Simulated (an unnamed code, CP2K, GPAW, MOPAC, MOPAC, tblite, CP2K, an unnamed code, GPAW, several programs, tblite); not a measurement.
**What cheap methods get right for Al2GaAs3**

Al2GaAs3 is computed with 9 methods of unlike cost, up to r2SCAN.

Method: no spin polarisation, static lattice; gaps from single points on the cell relaxed beforehand with r²SCAN, in MOPAC, tblite, CP2K, the unnamed code, GPAW (versions at each run).

**1. The structure to begin with**

Symmetry: I-4m2, No. 119, tetragonal system. The conventional cell has a = 4.014 Å, b = 4.014 Å, c = 17.012 Å, α = 90.00°, β = 90.00°, γ = 90.00°. Al (site symmetry 2mm) has 4 As at 2.45 to 2.46 Å in its first shell of neighbours. Around As (site symmetry -4m2) lie 4 Al at 2.46 Å. Around As (site symmetry 2mm) lie 2 Al at 2.45 Å and 2 Ga at 2.46 Å. Around Ga (site symmetry -4m2) lie 4 As at 2.46 Å.

Coordinates:

```
CELL_PARAMETERS angstrom
-2.00712 2.00712 8.50617
2.00712 -2.00712 8.50617
2.00712 2.00712 -8.50617
ATOMIC_POSITIONS crystal
Al 0.83344 0.83344 0.00000
As 0.25000 0.75000 0.50000
Al 0.16656 0.16656 0.00000
As 0.58347 0.08347 0.50000
Ga 0.50000 0.50000 0.00000
As 0.91653 0.41653 0.50000
```

The structure type (ordered alloy on zincblende lattice) is imposed and need not be the compound's stable one.

**2. PM7 (semi-empirical, MOPAC 23.2.5)**

The gap of PM6 and PM7 is a difference of Hartree-Fock-like orbital energies, with no screening; it often comes out too large, and it hangs on the parameters.

The input, run.mop:

```
PM7 1SCF GRADIENTS AUX(PRECISION=6) THREADS=1
crystal as a cluster of 3x3x1 conventional cells

Al 0.000000 1 0.000000 1 14.178775 1
As 2.007116 1 0.000000 1 4.253083 1
Al 0.000000 1 0.000000 1 2.833556 1
As 0.000000 1 2.007116 1 1.420040 1
Ga 0.000000 1 0.000000 1 8.506166 1
As 0.000000 1 2.007116 1 7.086125 1
Al 4.014232 1 0.000000 1 14.178775 1
As 6.021347 1 0.000000 1 4.253083 1
Al 4.014232 1 0.000000 1 2.833556 1
As 4.014232 1 2.007116 1 1.420040 1
Ga 4.014232 1 0.000000 1 8.506166 1
As 4.014232 1 2.007116 1 7.086125 1
Al 8.028463 1 0.000000 1 14.178775 1
As 10.035579 1 0.000000 1 4.253083 1
Al 8.028463 1 0.000000 1 2.833556 1
As 8.028463 1 2.007116 1 1.420040 1
Ga 8.028463 1 0.000000 1 8.506166 1
As 8.028463 1 2.007116 1 7.086125 1
Al 0.000000 1 4.014232 1 14.178775 1
As 2.007116 1 4.014232 1 4.253083 1
Al 0.000000 1 4.014232 1 2.833556 1
As 0.000000 1 6.021347 1 1.420040 1
Ga 0.000000 1 4.014232 1 8.506166 1
As 0.000000 1 6.021347 1 7.086125 1
Al 2.007116 1 2.007116 1 5.672609 1
As 4.014232 1 2.007116 1 12.759248 1
Al 2.007116 1 2.007116 1 11.339722 1
As 2.007116 1 4.014232 1 9.926206 1
Ga 2.007116 1 2.007116 1 17.012331 1
As 2.007116 1 4.014232 1 15.592291 1
Al 4.014232 1 4.014232 1 14.178775 1
As 6.021347 1 4.014232 1 4.253083 1
Al 4.014232 1 4.014232 1 2.833556 1
As 4.014232 1 6.021347 1 1.420040 1
Ga 4.014232 1 4.014232 1 8.506166 1
As 4.014232 1 6.021347 1 7.086125 1
Al 6.021347 1 2.007116 1 5.672609 1
As 8.028463 1 2.007116 1 12.759248 1
Al 6.021347 1 2.007116 1 11.339722 1
As 6.021347 1 4.014232 1 9.926206 1
Ga 6.021347 1 2.007116 1 17.012331 1
As 6.021347 1 4.014232 1 15.592291 1
Al 8.028463 1 4.014232 1 14.178775 1
As 10.035579 1 4.014232 1 4.253083 1
Al 8.028463 1 4.014232 1 2.833556 1
As 8.028463 1 6.021347 1 1.420040 1
Ga 8.028463 1 4.014232 1 8.506166 1
As 8.028463 1 6.021347 1 7.086125 1
Al 10.035579 1 2.007116 1 5.672609 1
As 12.042695 1 2.007116 1 12.759248 1
Al 10.035579 1 2.007116 1 11.339722 1
As 10.035579 1 4.014232 1 9.926206 1
Ga 10.035579 1 2.007116 1 17.012331 1
As 10.035579 1 4.014232 1 15.592291 1
Al 0.000000 1 8.028463 1 14.178775 1
As 2.007116 1 8.028463 1 4.253083 1
Al 0.000000 1 8.028463 1 2.833556 1
As 0.000000 1 10.035579 1 1.420040 1
Ga 0.000000 1 8.028463 1 8.506166 1
As 0.000000 1 10.035579 1 7.086125 1
Al 2.007116 1 6.021347 1 5.672609 1
As 4.014232 1 6.021347 1 12.759248 1
Al 2.007116 1 6.021347 1 11.339722 1
As 2.007116 1 8.028463 1 9.926206 1
Ga 2.007116 1 6.021347 1 17.012331 1
As 2.007116 1 8.028463 1 15.592291 1
Al 4.014232 1 8.028463 1 14.178775 1
As 6.021347 1 8.028463 1 4.253083 1
Al 4.014232 1 8.028463 1 2.833556 1
As 4.014232 1 10.035579 1 1.420040 1
Ga 4.014232 1 8.028463 1 8.506166 1
As 4.014232 1 10.035579 1 7.086125 1
Al 6.021347 1 6.021347 1 5.672609 1
As 8.028463 1 6.021347 1 12.759248 1
Al 6.021347 1 6.021347 1 11.339722 1
As 6.021347 1 8.028463 1 9.926206 1
Ga 6.021347 1 6.021347 1 17.012331 1
As 6.021347 1 8.028463 1 15.592291 1
Al 8.028463 1 8.028463 1 14.178775 1
As 10.035579 1 8.028463 1 4.253083 1
Al 8.028463 1 8.028463 1 2.833556 1
As 8.028463 1 10.035579 1 1.420040 1
Ga 8.028463 1 8.028463 1 8.506166 1
As 8.028463 1 10.035579 1 7.086125 1
Al 10.035579 1 6.021347 1 5.672609 1
As 12.042695 1 6.021347 1 12.759248 1
Al 10.035579 1 6.021347 1 11.339722 1
As 10.035579 1 8.028463 1 9.926206 1
Ga 10.035579 1 6.021347 1 17.012331 1
As 10.035579 1 8.028463 1 15.592291 1
Al 2.007116 1 10.035579 1 5.672609 1
As 4.014232 1 10.035579 1 12.759248 1
Al 2.007116 1 10.035579 1 11.339722 1
As 2.007116 1 12.042695 1 9.926206 1
Ga 2.007116 1 10.035579 1 17.012331 1
As 2.007116 1 12.042695 1 15.592291 1
Al 6.021347 1 10.035579 1 5.672609 1
As 8.028463 1 10.035579 1 12.759248 1
Al 6.021347 1 10.035579 1 11.339722 1
As 6.021347 1 12.042695 1 9.926206 1
Ga 6.021347 1 10.035579 1 17.012331 1
As 6.021347 1 12.042695 1 15.592291 1
Al 10.035579 1 10.035579 1 5.672609 1
As 12.042695 1 10.035579 1 12.759248 1
Al 10.035579 1 10.035579 1 11.339722 1
As 10.035579 1 12.042695 1 9.926206 1
Ga 10.035579 1 10.035579 1 17.012331 1
As 10.035579 1 12.042695 1 15.592291 1
Tv 12.042695 1 0.000000 1 0.000000 1
Tv 0.000000 1 12.042695 1 0.000000 1
Tv 0.000000 1 0.000000 1 17.012331 1
```

Run with:

```console
mopac run.mop
```

Standard output, cut to the lines that bear on the results:

```text
[...]
          CARTESIAN COORDINATES
    NO.       ATOM           X           Y           Z
     1        Al          0.0000      0.0000     14.1788
     2        As          2.0071      0.0000      4.2531
     3        Al          0.0000      0.0000      2.8336
     4        As          0.0000      2.0071      1.4200
     5        Ga          0.0000      0.0000      8.5062
     6        As          0.0000      2.0071      7.0861
     7        Al          4.0142      0.0000     14.1788
     8        As          6.0213      0.0000      4.2531
     9        Al          4.0142      0.0000      2.8336
    10        As          4.0142      2.0071      1.4200
    11        Ga          4.0142      0.0000      8.5062
[...]
           Empirical Formula: Al36 As54 Ga18  =   108 atoms
[...]
     SCF FIELD WAS ACHIEVED
[...]
                                                       MOPAC v23.2.5 Linux
          FINAL HEAT OF FORMATION =      -1086.85168 KCAL/MOL =   -4547.38745 KJ/MOL
          H.o.F. per unit cell    =        -60.38065 KCAL, for 18 unit cells, unit cell = Al2 As3 Ga1
          GRADIENT NORM           =         82.11562          =       7.90158 PER ATOM
          IONIZATION POTENTIAL    =          9.015760 EV
          HOMO LUMO ENERGIES (EV) =         -9.016 -3.409
          NO. OF FILLED LEVELS    =        216
          MOLECULAR WEIGHT        =       6272.3318         POINT GROUP:  C1
          VOLUME OF UNIT CELL     =       2467.239 CUBIC ANGSTROMS
          DENSITY                 =          4.222 GRAMS/CC
                              A   =         12.043 ANGSTROMS
                              B   =         12.043 ANGSTROMS
                              C   =         17.012 ANGSTROMS
[...]
              NET ATOMIC CHARGES AND DIPOLE CONTRIBUTIONS
  ATOM NO.   TYPE          CHARGE      No. of ELECS.   s-Pop       p-Pop       d-Pop
    1         Al          -0.506198        3.5062     0.24964     2.71176     0.54480
    2         As           0.147749        4.8523     1.23720     3.57535     0.03970
    3         Al          -0.506198        3.5062     0.24964     2.71176     0.54480
    4         As           0.233979        4.7660     1.30206     3.38846     0.07550
    5         Ga           0.396640        2.6034     0.99700     1.60636
    6         As           0.233947        4.7661     1.30210     3.38845     0.07551
    7         Al          -0.506209        3.5062     0.24957     2.71184     0.54481
    8         As           0.147856        4.8521     1.23716     3.57529     0.03970
    9         Al          -0.506348        3.5063     0.24955     2.71203     0.54477
   10         As           0.234082        4.7659     1.30207     3.38834     0.07550
   11         Ga           0.396641        2.6034     0.99699     1.60636
   12         As           0.234113        4.7659     1.30204     3.38836     0.07550
[...]
 * JOB ENDED NORMALLY *
[...]
```

It took 1.9 min on 1 thread of Arm Neoverse V1, shared host; peak memory 0.21 GiB.

Gap 5.61 eV. The 108 atoms of the cluster fold only a few k-points onto the zone centre, so gap and energy may not be converged in the cluster's size.

**3. GFN1-xTB (tight binding, tblite 0.8.0)**

The input, run.py:

```python
import json
from ase import Atoms
from ase.build import make_supercell
from ase.units import Bohr, GPa, Hartree
from tblite.interface import Calculator

atoms = Atoms(['Al', 'As', 'Al', 'As', 'Ga', 'As'],
              cell=[[-2.00711582, 2.00711582, 8.50616559], [2.00711582, -2.00711582, 8.50616559], [2.00711582, 2.00711582, -8.50616559]],
              scaled_positions=[[0.833441024, 0.833441024, 0.0], [0.25, 0.75, 0.5], [0.166558976, 0.166558976, 0.0], [0.583471244, 0.083471244, 0.5], [0.5, 0.5, 0.0], [0.916528756, 0.416528756, 0.5]],
              pbc=True)
cluster = make_supercell(atoms, [[0, 3, 3], [3, 0, 3], [1, 1, 0]])
calc = Calculator('GFN1-xTB', cluster.numbers, cluster.positions / Bohr, lattice=cluster.cell[:] / Bohr, periodic=cluster.pbc)
calc.set('temperature', 0.02 / Hartree)
calc.set('max-iter', 150)
res = calc.singlepoint()
levels = res.get('orbital-energies') * Hartree
nv = round(res.get('orbital-occupations').sum() / 2)
cells = len(cluster) // len(atoms)
out = {'energy_per_cell': res.get('energy') * Hartree / cells, 'homo': levels[nv - 1], 'lumo': levels[nv],
       'stress': (-res.get('virial') * Hartree / cluster.get_volume() / GPa).tolist(), 'charges': res.get('charges')[:len(atoms)].tolist(), 'electrons': 2 * nv / cells}
json.dump(out, open('results.json', 'w'))
for key, value in out.items():
    print(key, value)
```

Run with:

```console
python run.py
```

Standard output:

```text
------------------------------------------------------------
  cycle        total energy    energy error   density error
------------------------------------------------------------
      1     -201.0087871544  -2.0081775E+02   4.1962924E-01
      2     -194.8463602018   6.1624270E+00   3.8411176E-01
      3     -187.9418012784   6.9045589E+00   3.4718848E-01
      4     -196.7322916447  -8.7904904E+00   1.7312897E-01
      5     -198.9214474038  -2.1891558E+00   1.4046806E-01
      6     -202.1176708526  -3.1962234E+00   1.4686823E-02
      7     -202.1299189820  -1.2248129E-02   7.7003120E-03
      8     -202.1317851226  -1.8661406E-03   2.1449420E-03
      9     -202.1333903707  -1.6052481E-03   8.4152996E-04
     10     -202.1333847492   5.6214530E-06   6.1615088E-04
     11     -202.1334890523  -1.0430309E-04   1.6346612E-04
     12     -202.1334727516   1.6300716E-05   2.1456619E-04
     13     -202.1334895682  -1.6816583E-05   4.8054155E-05
     14     -202.1334901490  -5.8082483E-07   1.1937884E-05
------------------------------------------------------------

energy_per_cell -305.5740238276211
homo -7.373531469393013
lumo -6.920760020523924
stress [[0.0845871112645267, 3.2181087831770194e-07, -1.7934725209117165e-07], [3.2181087832459e-07, 0.08458700103350368, -2.0105281288472377e-07], [-1.7934725221654878e-07, -2.0105281340550517e-07, -2.4159358908801867]]
charges [-0.07176487599999537, 0.04831751196037709, -0.07176650218860775, 0.01267960676568658, 0.06981447993577594, 0.012679863096254906]
electrons 24.0
```

Gap 0.45 eV; pressure -0.7 GPa. The 108 atoms of the cluster fold only a few k-points onto the zone centre, so gap and energy may not be converged in the cluster's size.

Further single points at scaled volumes (the reference cell, shape and fractional coordinates held; logs not shown):

```tsv
volume (Å³/atom)	energy (meV/atom, from the lowest)
20.10	69.3
21.47	11.3
22.84	0.0
24.22	14.5
25.59	44.9
```

A third-order Birch-Murnaghan fit gives V₀ = 22.64 Å³ an atom and B₀ = 55 GPa, with shape and fractional coordinates held.

**4. GFN2-xTB (tight binding, tblite 0.8.0)**

The input, run.py:

```python
import json
from ase import Atoms
from ase.build import make_supercell
from ase.units import Bohr, GPa, Hartree
from tblite.interface import Calculator

atoms = Atoms(['Al', 'As', 'Al', 'As', 'Ga', 'As'],
              cell=[[-2.00711582, 2.00711582, 8.50616559], [2.00711582, -2.00711582, 8.50616559], [2.00711582, 2.00711582, -8.50616559]],
              scaled_positions=[[0.833441024, 0.833441024, 0.0], [0.25, 0.75, 0.5], [0.166558976, 0.166558976, 0.0], [0.583471244, 0.083471244, 0.5], [0.5, 0.5, 0.0], [0.916528756, 0.416528756, 0.5]],
              pbc=True)
cluster = make_supercell(atoms, [[0, 3, 3], [3, 0, 3], [1, 1, 0]])
calc = Calculator('GFN2-xTB', cluster.numbers, cluster.positions / Bohr, lattice=cluster.cell[:] / Bohr, periodic=cluster.pbc)
calc.set('temperature', 0.02 / Hartree)
calc.set('max-iter', 150)
res = calc.singlepoint()
levels = res.get('orbital-energies') * Hartree
nv = round(res.get('orbital-occupations').sum() / 2)
cells = len(cluster) // len(atoms)
out = {'energy_per_cell': res.get('energy') * Hartree / cells, 'homo': levels[nv - 1], 'lumo': levels[nv],
       'stress': (-res.get('virial') * Hartree / cluster.get_volume() / GPa).tolist(), 'charges': res.get('charges')[:len(atoms)].tolist(), 'electrons': 2 * nv / cells}
json.dump(out, open('results.json', 'w'))
for key, value in out.items():
    print(key, value)
```

Run with:

```console
python run.py
```

Standard output:

```text
------------------------------------------------------------
  cycle        total energy    energy error   density error
------------------------------------------------------------
      1     -180.8943364814  -1.8184973E+02   3.4839966E-01
      2     -186.9772653728  -6.0829289E+00   2.7795072E-01
      3     -188.5320035750  -1.5547382E+00   1.9609207E-01
      4     -188.0350349314   4.9696864E-01   2.2500222E-01
      5     -188.6953466393  -6.6031171E-01   1.3112908E-01
      6     -188.7894602240  -9.4113585E-02   9.7629736E-02
      7     -188.8296408996  -4.0180676E-02   5.1368125E-02
      8     -188.8513257543  -2.1684855E-02   2.8153846E-02
      9     -188.8629422881  -1.1616534E-02   1.4720538E-02
     10     -188.8637965074  -8.5421936E-04   1.0612517E-02
     11     -188.8658931486  -2.0966411E-03   7.0084452E-03
     12     -188.8667547546  -8.6160602E-04   3.8597310E-03
     13     -188.8669029619  -1.4820732E-04   1.4798757E-03
     14     -188.8669157868  -1.2824881E-05   1.2538098E-03
     15     -188.8669188607  -3.0739247E-06   1.0763292E-03
     16     -188.8669283226  -9.4618676E-06   7.1945834E-04
     17     -188.8669346341  -6.3115380E-06   3.4754706E-04
     18     -188.8669358797  -1.2455930E-06   2.4955008E-04
     19     -188.8669366054  -7.2566974E-07   1.7127970E-04
     20     -188.8669366425  -3.7109231E-08   1.6480280E-04
     21     -188.8669365606   8.1916852E-08   1.6898742E-04
     22     -188.8669365423   1.8279223E-08   8.4911119E-05
     23     -188.8669366418  -9.9490592E-08   6.8763386E-05
     24     -188.8669364048   2.3693281E-07   7.9430521E-05
     25     -188.8669364346  -2.9786833E-08   6.4575064E-05
     26     -188.8669368078  -3.7314189E-07   2.0761606E-05
     27     -188.8669368123  -4.5630202E-09   2.7430316E-05
     28     -188.8669368144  -2.0275479E-09   2.4483769E-05
     29     -188.8669368219  -7.5130799E-09   1.6144217E-05
------------------------------------------------------------

energy_per_cell -285.518395838867
homo -9.454533869616906
lumo -7.550454976631143
stress [[4.349720158682964, 1.705955359145157e-07, 1.1918796609531109e-07], [1.7059553602096927e-07, 4.349714336197711, 8.55225500580162e-08], [1.1918796574625865e-07, 8.552254936770691e-08, 3.9657299014054397]]
charges [0.23290700458844416, -0.09926913471543852, 0.23290486445558245, -0.014657292250965986, -0.33720827422911387, -0.014660971990162898]
electrons 24.0
```

Gap 1.90 eV; pressure 4.2 GPa. The 108 atoms of the cluster fold only a few k-points onto the zone centre, so gap and energy may not be converged in the cluster's size.

Further single points at scaled volumes (the reference cell, shape and fractional coordinates held; logs not shown):

```tsv
volume (Å³/atom)	energy (meV/atom, from the lowest)
20.10	187.4
21.47	76.8
22.84	19.8
24.22	0.0
25.59	6.4
```

A third-order Birch-Murnaghan fit gives V₀ = 24.50 Å³ an atom and B₀ = 50 GPa, with shape and fractional coordinates held.

(Continued in part 2 of 2.)
